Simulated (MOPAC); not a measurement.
**PM7 run of GeSiH5F (SMILES F[SiH2][GeH3])**

Aim: the vertical ionisation energy of GeSiH5F at PM7, from 2 runs. 

The results are computed with MOPAC 23.2.5.

10 further runs of the same task are left out: 10 set aside as unsound or not needed.

## (1) The system as given

The species is GeSiH5F (8 atoms), meant as a singlet with charge 0. SMILES: `F[SiH2][GeH3]`. Geometry: optimised at PM7.

Bond lengths: F1–Si2 1.572 Å, Si2–Ge3 2.374 Å, Si2–H4 1.461 Å, Si2–H5 1.461 Å, Ge3–H6 1.519 Å, Ge3–H7 1.516 Å, Ge3–H8 1.519 Å. Some angles: F1–Si2–Ge3 112.9°, F1–Si2–H4 110.1°, F1–Si2–H5 110.1°, Ge3–Si2–H4 107.6°, Ge3–Si2–H5 107.6°, Si2–Ge3–H6 108.8°, Si2–Ge3–H7 109.5°, Si2–Ge3–H8 108.8°, H4–Si2–H5 108.4°, H6–Ge3–H7 110.1°.

## (2) The harmonic vibrations at PM7

Contents of input.mop:

```
PM7 FORCE THERMO CHARGE=0 AUX(PRECISION=9) THREADS=1
frequencies of FGeH5Si

F     -1.935628 1     1.138727 1    -0.427764 1
Si    -0.512348 1     0.619614 1    -0.845813 1
Ge     0.553840 1    -0.634708 1     0.864070 1
H     -0.617246 1    -0.239636 1    -2.023200 1
H      0.357218 1     1.747799 1    -1.172588 1
H      0.694676 1     0.240208 1     2.098338 1
H      1.920670 1    -1.081585 1     0.384702 1
H     -0.304241 1    -1.844636 1     1.192863 1
```

The run is started by

```sh
$ mopac input.mop
```

input.out:

```text
MOPAC v23.2.5
PM7 CALCULATION RESULTS
[...]
           Empirical Formula: H5 F Si Ge  =     8 atoms
      MOLECULAR POINT GROUP   :   Cs
[...]
 DIPOLE           X         Y         Z       TOTAL
 POINT-CHG.     3.263     0.241    -0.001     3.272
 HYBRID        -1.244     0.393     0.000     1.305
 SUM            2.018     0.634    -0.000     2.116
          GRADIENT NORM =   0.05116
[...]
          ZERO POINT ENERGY      26.195 KCAL/MOL
[...]
 FREQUENCY            90.72         Ge3 -- H 7         +29.3% (365.7%)      0.0%
[...]
 FREQUENCY           165.36         Si2 -- Ge3         +26.2% (157.4%)     11.3%
[...]
 FREQUENCY          1979.71         Ge3 -- H 7         +65.7% ( 84.0%)     99.9%
[...]
 FREQUENCY          2220.98         Ge3 -- H 7         +34.5% ( 54.1%)     99.9%
[...]
 FREQUENCY          2298.22         Si2 -- H 5         +49.8% ( 71.2%)     98.5%
[...]
 FREQUENCY          2306.02         Si2 -- H 5         +49.9% ( 70.3%)     98.1%
[...]
   TEMP. (K)   PARTITION FUNCTION   H.O.F.    ENTHALPY  HEAT CAPACITY ENTROPY
                                   KCAL/MOL   CAL/MOLE    CAL/K/MOL  CAL/K/MOL
 298.00  VIB.     0.1025D+02                  1916.8898    14.1159    11.0579
         ROT.     0.1025D+06                   888.2803     2.9808    25.9088
         INT.     0.1051D+07                  2805.1701    17.0967    36.9667
         TRA.     0.1346D+28                  1480.4672     4.9680    40.3741
         TOT.                      -83.139    4285.6373    22.0647    77.3407
 200.00  VIB.     0.3708D+01                   775.5089     8.9751     6.4818
         ROT.     0.5637D+05                   596.1613     2.9808    24.7201
[...]
           FORCE CONSTANT IN CARTESIAN COORDINATES (Millidynes/A)
    ATOM   CHEMICAL       X               Y               Z
   NUMBER   SYMBOL  FORCE CONSTANT  FORCE CONSTANT  FORCE CONSTANT
      1       F        5.693691        0.304245        0.343671
      2      Si        6.626447        3.740047        4.594071
      3      Ge        3.019756        2.708535        2.975434
      4       H        0.651015        0.845026        2.085731
      5       H        0.651023        0.845007        2.085742
      6       H        0.453631        0.756039        1.726388
      7       H        2.488074        0.227907        0.222798
      8       H        0.453636        0.756024        1.726398
[...]
 * JOB ENDED NORMALLY *
[...]
```

Run time: 0.26 s. Hardware: 1 thread of AMD EPYC 7R43 (Zen 3), shared host.

## (3) The doublet cation: a single-point energy at PM7

Contents of fgeh5si.mop:

```
PM7 DOUBLET 1SCF DISP CHARGE=1 AUX(PRECISION=9) THREADS=1
energy of FGeH5Si

F     -1.935628 1     1.138727 1    -0.427764 1
Si    -0.512348 1     0.619614 1    -0.845813 1
Ge     0.553840 1    -0.634708 1     0.864070 1
H     -0.617246 1    -0.239636 1    -2.023200 1
H      0.357218 1     1.747799 1    -1.172588 1
H      0.694676 1     0.240208 1     2.098338 1
H      1.920670 1    -1.081585 1     0.384702 1
H     -0.304241 1    -1.844636 1     1.192863 1
```

The run is started by

```sh
$ mopac fgeh5si.mop
```

fgeh5si.out:

```text
MOPAC v23.2.5
PM7 CALCULATION RESULTS

 *  PM7        - The PM7 Hamiltonian to be used
 *  DOUBLET    - SPIN STATE DEFINED AS A DOUBLET
 *
 *
 *
 *                 CHARGE ON SYSTEM = +1
 *
 *
 *
 *  1SCF       - DO 1 SCF AND THEN STOP
 *  THREADS=1  - MULTI-THREADING NOT USED
 *  AUX        - OUTPUT AUXILIARY INFORMATION
 *  DISP       - PRINT DISPERSION AND HYDROGEN BOND ENERGIES
PM7 DOUBLET 1SCF DISP CHARGE=1 AUX(PRECISION=9) THREADS=1
 energy of FGeH5Si

   ATOM   CHEMICAL          X               Y               Z
  NUMBER   SYMBOL      (ANGSTROMS)     (ANGSTROMS)     (ANGSTROMS)

     1       F         -1.93562800  *   1.13872700  *  -0.42776400  *
     2      Si         -0.51234800  *   0.61961400  *  -0.84581300  *
     3      Ge          0.55384000  *  -0.63470800  *   0.86407000  *
     4       H         -0.61724600  *  -0.23963600  *  -2.02320000  *
     5       H          0.35721800  *   1.74779900  *  -1.17258800  *
     6       H          0.69467600  *   0.24020800  *   2.09833800  *
     7       H          1.92067000  *  -1.08158500  *   0.38470200  *
     8       H         -0.30424100  *  -1.84463600  *   1.19286300  *

          CARTESIAN COORDINATES

    NO.       ATOM           X           Y           Z

     1         F         -1.9356      1.1387     -0.4278
     2        Si         -0.5123      0.6196     -0.8458
     3        Ge          0.5538     -0.6347      0.8641
     4         H         -0.6172     -0.2396     -2.0232
     5         H          0.3572      1.7478     -1.1726
     6         H          0.6947      0.2402      2.0983
     7         H          1.9207     -1.0816      0.3847
     8         H         -0.3042     -1.8446      1.1929

           Empirical Formula: H5 F Si Ge  =     8 atoms

      MOLECULAR POINT GROUP   :   Cs

 DOUBLET STATE CALCULATION

          UHF CALCULATION, NO. OF ALPHA ELECTRONS =   10
                           NO. OF BETA  ELECTRONS =    9

 -------------------------------------------------------------------------------
 PM7 DOUBLET 1SCF DISP CHARGE=1 AUX(PRECISION=9) THREADS=1
 energy of FGeH5Si

     1SCF WAS SPECIFIED, SO BFGS WAS NOT USED
     SCF FIELD WAS ACHIEVED

                              PM7 CALCULATION

          FINAL HEAT OF FORMATION =        155.63174 KCAL/MOL =     651.16321 KJ/MOL

          TOTAL ENERGY            =     -16455.21082 KCAL/MOL = ELECTRONIC ENERGY + CORE-CORE REPULSION
          ENERGY OF ATOMS         =      16611.00423 KCAL/MOL
                              SUM =        155.79341 KCAL/MOL
          DISPERSION ENERGY       =         -0.16167 KCAL/MOL
                              SUM =        155.63174 KCAL/MOL = FINAL HEAT OF FORMATION

          TOTAL ENERGY            =       -713.56548 EV
          ELECTRONIC ENERGY       =      -1508.49519 EV
          CORE-CORE REPULSION     =        794.92971 EV
          COSMO AREA              =        122.73 SQUARE ANGSTROMS
          COSMO VOLUME            =        114.53 CUBIC ANGSTROMS

          IONIZATION POTENTIAL    =         16.212821 EV
          ALPHA SOMO LUMO (EV)    =        -16.213 -6.724
          BETA  SOMO LUMO (EV)    =        -16.715-10.086
          NO. OF ALPHA ELECTRONS  =         10
          NO. OF BETA  ELECTRONS  =          9
          MOLECULAR WEIGHT        =        124.7134         POINT GROUP:  Cs

          MOLECULAR DIMENSIONS (Angstroms)

            Atom       Atom       Distance
            H     7    F     1     4.52337
            H     4    H     6     4.03778
            H     8    H     5     3.87896

          SCF CALCULATIONS        =          1

          WALL-CLOCK TIME         =      0.016 SECONDS
          COMPUTATION TIME        =      0.014 SECONDS

   ATOM   CHEMICAL          X               Y               Z
  NUMBER   SYMBOL      (ANGSTROMS)     (ANGSTROMS)     (ANGSTROMS)

     1       F         -1.93562800  *   1.13872700  *  -0.42776400  *
     2      Si         -0.51234800  *   0.61961400  *  -0.84581300  *
     3      Ge          0.55384000  *  -0.63470800  *   0.86407000  *
     4       H         -0.61724600  *  -0.23963600  *  -2.02320000  *
     5       H          0.35721800  *   1.74779900  *  -1.17258800  *
     6       H          0.69467600  *   0.24020800  *   2.09833800  *
     7       H          1.92067000  *  -1.08158500  *   0.38470200  *
     8       H         -0.30424100  *  -1.84463600  *   1.19286300  *

                             CARTESIAN COORDINATES

   1    F       -1.935628000     1.138727000    -0.427764000
   2   Si       -0.512348000     0.619614000    -0.845813000
   3   Ge        0.553840000    -0.634708000     0.864070000
   4    H       -0.617246000    -0.239636000    -2.023200000
   5    H        0.357218000     1.747799000    -1.172588000
   6    H        0.694676000     0.240208000     2.098338000
   7    H        1.920670000    -1.081585000     0.384702000
   8    H       -0.304241000    -1.844636000     1.192863000

           Empirical Formula: H5 F Si Ge  =     8 atoms

      MOLECULAR POINT GROUP   :   Cs

          ALPHA EIGENVALUES
 -46.19269 -25.43516 -22.70611 -21.48846 -21.22121 -20.38920 -18.56071 -17.01880
 -16.90751 -16.21282  -6.72388  -4.77697  -3.77654  -3.69874  -3.51572  -1.77133
   0.35764  14.96160  15.00505  15.64466  15.99933  16.64930

           BETA EIGENVALUES
 -46.07097 -24.89261 -22.26016 -21.53909 -21.01625 -20.35949 -18.47349 -16.85788
 -16.71544 -10.08622  -5.71599  -4.64091  -3.59319  -3.58595  -3.36254  -1.58428
   0.47768  15.08526  15.11988  15.86854  16.01791  16.69718

              NET ATOMIC CHARGES AND DIPOLE CONTRIBUTIONS

  ATOM NO.   TYPE          CHARGE      No. of ELECS.   s-Pop       p-Pop       d-Pop
    1          F          -0.258253        7.2583     1.92343     5.33482
    2         Si           0.365500        3.6345     0.95784     2.48745     0.18921
    3         Ge           0.231416        3.7686     1.09627     2.67231
    4          H           0.151548        0.8485     0.84845
    5          H           0.151556        0.8484     0.84844
    6          H           0.122659        0.8773     0.87734
    7          H           0.113146        0.8869     0.88685
    8          H           0.122428        0.8776     0.87757
 DIPOLE           X         Y         Z       TOTAL
 POINT-CHG.     3.545    -1.147    -1.380     3.973
 HYBRID        -1.054     0.236     0.656     1.264
 SUM            2.490    -0.911    -0.724     2.749

          ATOMIC ORBITAL ELECTRON POPULATIONS

     Atom    s        px        py        pz      x^2-y^2     xz        z^2       yz        xy
    1  F   1.92343   1.57437   1.88143   1.87902
    2 Si   0.95784   0.70017   1.00330   0.78398   0.03500   0.03894   0.02677   0.03563   0.05287
    3 Ge   1.09627   0.97493   0.92680   0.77059
    4  H   0.84845
    5  H   0.84844
    6  H   0.87734
    7  H   0.88685
    8  H   0.87757

                    (SZ)    =    0.500000
                    (S**2)  =    0.752049

          ATOMIC ORBITAL SPIN POPULATIONS

    Atom   Total    s     px     py     pz   x^2-y^2  xz     z^2    yz     xy
         Atomic
    1  F  0.0448  0.001  0.001  0.011  0.032
    2 Si  0.4749  0.014  0.019  0.095  0.340  0.000  0.002  0.000  0.002  0.002
    3 Ge  0.3497 -0.008  0.062  0.095  0.200
    4  H  0.0331  0.033
    5  H  0.0331  0.033
    6  H  0.0262  0.026
    7  H  0.0122  0.012
    8  H  0.0259  0.026

 *                    *
 * JOB ENDED NORMALLY *
 *                    *

 TOTAL JOB TIME:             0.03 SECONDS

 == MOPAC DONE ==
```

Run time: 0.06 s. Hardware: 1 thread of AMD EPYC 7R43 (Zen 3), shared host.

## (4) Results

At PM7:

```
                                          quantity           value
                     run 2, PM7: heat of formation  -83.1 kcal/mol
            run 2, PM7: lowest harmonic wavenumber         91 cm⁻¹
           run 2, PM7: highest harmonic wavenumber       2306 cm⁻¹
                     run 2, PM7: zero-point energy    109.6 kJ/mol
                      doublet cation: total energy    -26.22305 Eh
        doublet cation: HOMO energy (over α and β)       -16.21 eV
                 doublet cation: dispersion energy    -0.68 kJ/mol
                 doublet cation: heat of formation  155.6 kcal/mol
                              doublet cation: ⟨S²⟩           0.752
vertical ionisation energy (to the doublet cation)       10.354 eV
```

What this shows: Removing an electron at fixed nuclei costs 10.35 eV (999 kJ/mol). All 18 modes (run 2, PM7) are real, so the shape is a minimum at this level.
